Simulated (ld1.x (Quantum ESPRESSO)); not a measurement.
# Barium: generating and testing a TM potential

Aim: build the potential from the settings below, then test how well it stands in for the atom: other configurations, scattering, ghost states and the plane-wave cutoff that it needs.

Program: ld1.x (Quantum ESPRESSO) 7.5. Reference atom: PBE, scalar-relativistic, spherical and spin-unpolarised. All values are calculated.

## (1) Settings

The settings as typed:

```
element                 : barium (Ba, Z = 56)
type                    : norm-conserving Troullier–Martins (Kleinman–Bylander form)
frozen core             : [Xe]
valence charge          : 2
reference configuration : 5d0 6s2 6p0
partial waves           : 6s (bound): rc 4.20 bohr; 6p (bound, empty): rc 3.65 bohr; 5d (bound, empty): rc 2.95 bohr
local potential         : the d channel
core correction         : a·sin(br)/r model core inside 1.65 bohr
```

The outer shells as boxes (Hund's rule for the drawing; the calculation is spin-unpolarised):

```
[Xe] core
5d [  ][  ][  ][  ][  ]
6s [↑↓]
6p [  ][  ][  ]
```

## (2) The generation run

Contents of Ba.in:

```
 &input
   title='Ba', zed=56., rel=1, dft='PBE', iswitch=3,
   config='[Xe] 5d0 6s2 6p0',
   nld=3, rlderiv=4.55, eminld=-2.0, emaxld=5.0, deld=0.02
 /
 &inputp
   pseudotype=2, tm=.true., lloc=2,
   nlcc=.true., rcore=1.65,
   file_pseudopw='Ba.UPF', file_wfcaegen='ae.wfc', file_wfcncgen='nc.wfc', file_beta='beta', file_chi='chi'
 /
3
6S  1  0   2.00   0.00  4.20  4.20  0.0
6P  2  1   0.00   0.00  3.65  3.65  0.0
5D  3  2   0.00   0.00  2.95  2.95  0.0
 &test
   configts(1)='5d0 6s2 6p0'
 /
```

Launch:

```sh
$ ld1.x < Ba.in > Ba.out
```

Output in Ba.out (without the banner and most projector matrices):

```text
     Program LD1 v.7.5
     --------------------------- All-electron run ----------------------------

     Ba
     scalar relativistic calculation

     atomic number is 56.00
     dft =PBE   lsd =0 sic =0 latt =0  beta=0.20 tr2=1.0E-14
     Exchange-correlation= PBE
                           (   1   4   3   4   0   0   0)
     mesh =1251 r(mesh) =  99.44933 a.u. xmin = -7.00 dx = 0.01250
     1 Ry =  13.60569312 eV, c = 137.03599908

     n l     nl                  e(Ry)          e(Ha)          e(eV)
     1 0     1S 1( 2.00)     -2738.5853     -1369.2927    -37260.3516
     2 0     2S 1( 2.00)      -432.8599      -216.4299     -5889.3583
     2 1     2P 1( 6.00)      -388.1370      -194.0685     -5280.8732
     3 0     3S 1( 2.00)       -91.3707       -45.6853     -1243.1616
     3 1     3P 1( 6.00)       -77.0351       -38.5175     -1048.1154
     4 0     4S 1( 2.00)       -17.9264        -8.9632      -243.9009
     4 1     4P 1( 6.00)       -13.3031        -6.6515      -180.9974
     3 2     3D 1(10.00)       -56.2210       -28.1105      -764.9254
     5 0     5S 1( 2.00)        -2.4750        -1.2375       -33.6742
     5 1     5P 1( 6.00)        -1.3771        -0.6885       -18.7362
     4 2     4D 1(10.00)        -6.5915        -3.2957       -89.6816
     5 2     5D 1( 0.00)        -0.1483        -0.0742        -2.0184
     6 0     6S 1( 2.00)        -0.2374        -0.1187        -3.2298
     6 1     6P 1( 0.00)        -0.0914        -0.0457        -1.2431

     final scf error:  4.6E-15 reached in  24 iterations

     Etot =  -16271.136493 Ry,   -8135.568246 Ha, -221380.089882 eV

     Ekin =   17177.543448 Ry,    8588.771724 Ha,  233712.384758 eV
     Encl =  -39371.507813 Ry,  -19685.753907 Ha, -535676.653095 eV
     Eh   =    6317.763271 Ry,    3158.881635 Ha,   85957.548284 eV
     Exc  =    -394.935398 Ry,    -197.467699 Ha,   -5373.369828 eV

     normalization and overlap integrals

     s(1S/1S) =  1.000000  <r> =   0.0256  <r2> =    0.0009  r(max) =   0.0164
     s(2S/2S) =  1.000000  <r> =   0.1097  <r2> =    0.0142  r(max) =   0.0930
     s(2P/2P) =  1.000000  <r> =   0.0962  <r2> =    0.0113  r(max) =   0.0742
     s(3S/3S) =  1.000000  <r> =   0.2919  <r2> =    0.0974  r(max) =   0.2657
     s(3P/3P) =  1.000000  <r> =   0.2899  <r2> =    0.0975  r(max) =   0.2591
     s(4S/4S) =  1.000000  <r> =   0.6739  <r2> =    0.5124  r(max) =   0.6217
     s(4P/4P) =  1.000000  <r> =   0.7155  <r2> =    0.5822  r(max) =   0.6535
     s(3D/3D) =  1.000000  <r> =   0.2666  <r2> =    0.0839  r(max) =   0.2148
     s(5S/5S) =  1.000000  <r> =   1.6386  <r2> =    3.0189  r(max) =   1.4728
     s(5P/5P) =  1.000000  <r> =   1.9202  <r2> =    4.1873  r(max) =   1.6689
     s(4D/4D) =  1.000000  <r> =   0.8004  <r2> =    0.7442  r(max) =   0.6957
     s(5D/5D) =  1.000000  <r> =   3.5600  <r2> =   15.5520  r(max) =   2.4897
     s(6S/6S) =  1.000000  <r> =   4.7902  <r2> =   25.9466  r(max) =   4.1564
     s(6P/6P) =  1.000000  <r> =   6.4470  <r2> =   47.4223  r(max) =   5.4040

     ------------------------ End of All-electron run ------------------------

     --------------------- Generating NC pseudopotential ---------------------

      Generating local pot.: lloc=2, matching radius rcloc =   2.9500

      Computing core charge for nlcc:

       r > 1.67 : true rho core
       r < 1.67 : rho core = a sin(br)/r    a=   5.28  b=   1.39

      Integrated core pseudo-charge :  11.08

      Wfc   6S  rcut= 4.156  Using Troullier-Martins method

      Wfc   6P  rcut= 3.668  Using Troullier-Martins method

     ------------------- End of pseudopotential generation -------------------

     [... the all-electron block is printed once more ...]


     Computing logarithmic derivative in   4.56500
     Computing logarithmic derivative in   4.56500
     Computing the partial wave expansion
     R is outside the sphere for l=    0 j= 0.00
     R is outside the sphere for l=    1 j= 0.00
       no projector for channel:   2

     ---------------------- Testing the pseudopotential ----------------------

     Ba
     scalar relativistic calculation

     atomic number is 56.00   valence charge is  2.00
     dft =PBE   lsd =0 sic =0 latt =0  beta=0.20 tr2=1.0E-14
     mesh =1251 r(mesh) =  99.44933 xmin = -7.00 dx = 0.01250

     n l     nl             e AE (Ry)        e PS (Ry)    De AE-PS (Ry)
     3 2     5D   1( 0.00)       -0.14835       -0.14835       -0.00000
     1 0     6S   1( 2.00)       -0.23738       -0.23738        0.00000
     2 1     6P   1( 0.00)       -0.09137       -0.09137       -0.00000

     eps = 4.2E-15  iter =  3

     Etot =  -16271.136493 Ry,   -8135.568246 Ha, -221380.089882 eV
     Etotps =   -11.862587 Ry,      -5.931293 Ha,    -161.398713 eV

     Ekin =       0.247132 Ry,       0.123566 Ha,       3.362406 eV
     Encl =      -1.914865 Ry,      -0.957432 Ha,     -26.053060 eV
     Ehrt =       0.750939 Ry,       0.375470 Ha,      10.217048 eV
     Ecxc =     -11.314096 Ry,      -5.657048 Ha,    -153.936114 eV
     (Ecc =     -10.729702 Ry,      -5.364851 Ha,    -145.985030 eV)
     Epseu=       0.368302 Ry,       0.184151 Ha,       5.011006 eV

     ---------------------- End of pseudopotential test ----------------------
```

Run time: 2.5 s. Hardware: 1 thread of Neoverse-V1, shared host. This counts the later configuration tests of the new file too.

Partial waves on a coarse radial grid (AE all-electron, PS pseudo):

| r (bohr) | 5d AE | 5d PS | 6p AE | 6p PS |
| --- | --- | --- | --- | --- |
| 0.210 | 0.1300 | 0.0021 | -0.0712 | 0.0072 |
| 0.420 | -0.1393 | 0.0162 | 0.0669 | 0.0271 |
| 0.630 | -0.2314 | 0.0508 | 0.0964 | 0.0544 |
| 0.840 | -0.1261 | 0.1089 | 0.0004 | 0.0822 |
| 1.050 | 0.0430 | 0.1866 | -0.1032 | 0.1044 |
| 1.260 | 0.2048 | 0.2748 | -0.1667 | 0.1175 |
| 1.470 | 0.3356 | 0.3618 | -0.1858 | 0.1219 |
| 1.680 | 0.4308 | 0.4370 | -0.1695 | 0.1206 |
| 1.890 | 0.4942 | 0.4939 | -0.1293 | 0.1176 |
| 2.100 | 0.5314 | 0.5304 | -0.0754 | 0.1165 |
| 2.310 | 0.5491 | 0.5487 | -0.0152 | 0.1202 |
| 2.520 | 0.5527 | 0.5526 | 0.0460 | 0.1309 |
| 2.730 | 0.5465 | 0.5465 | 0.1051 | 0.1501 |
| 2.940 | 0.5339 | 0.5339 | 0.1603 | 0.1788 |
| 3.150 | 0.5173 | 0.5173 | 0.2107 | 0.2156 |
| 3.360 | 0.4983 | 0.4983 | 0.2559 | 0.2564 |
| 3.570 | 0.4782 | 0.4782 | 0.2959 | 0.2959 |
| 3.780 | 0.4575 | 0.4575 | 0.3308 | 0.3308 |
| 3.990 | 0.4367 | 0.4367 | 0.3606 | 0.3606 |
| 4.200 | 0.4158 | 0.4158 | 0.3855 | 0.3855 |
| 4.410 | 0.3949 | 0.3949 | 0.4056 | 0.4056 |
| 4.620 | 0.3742 | 0.3742 | 0.4211 | 0.4211 |
| 4.830 | 0.3537 | 0.3537 | 0.4324 | 0.4324 |
| 5.040 | 0.3335 | 0.3335 | 0.4397 | 0.4397 |
| 5.250 | 0.3138 | 0.3138 | 0.4434 | 0.4434 |
| 5.460 | 0.2946 | 0.2946 | 0.4440 | 0.4440 |

(Part 1 of 2 ends here.)
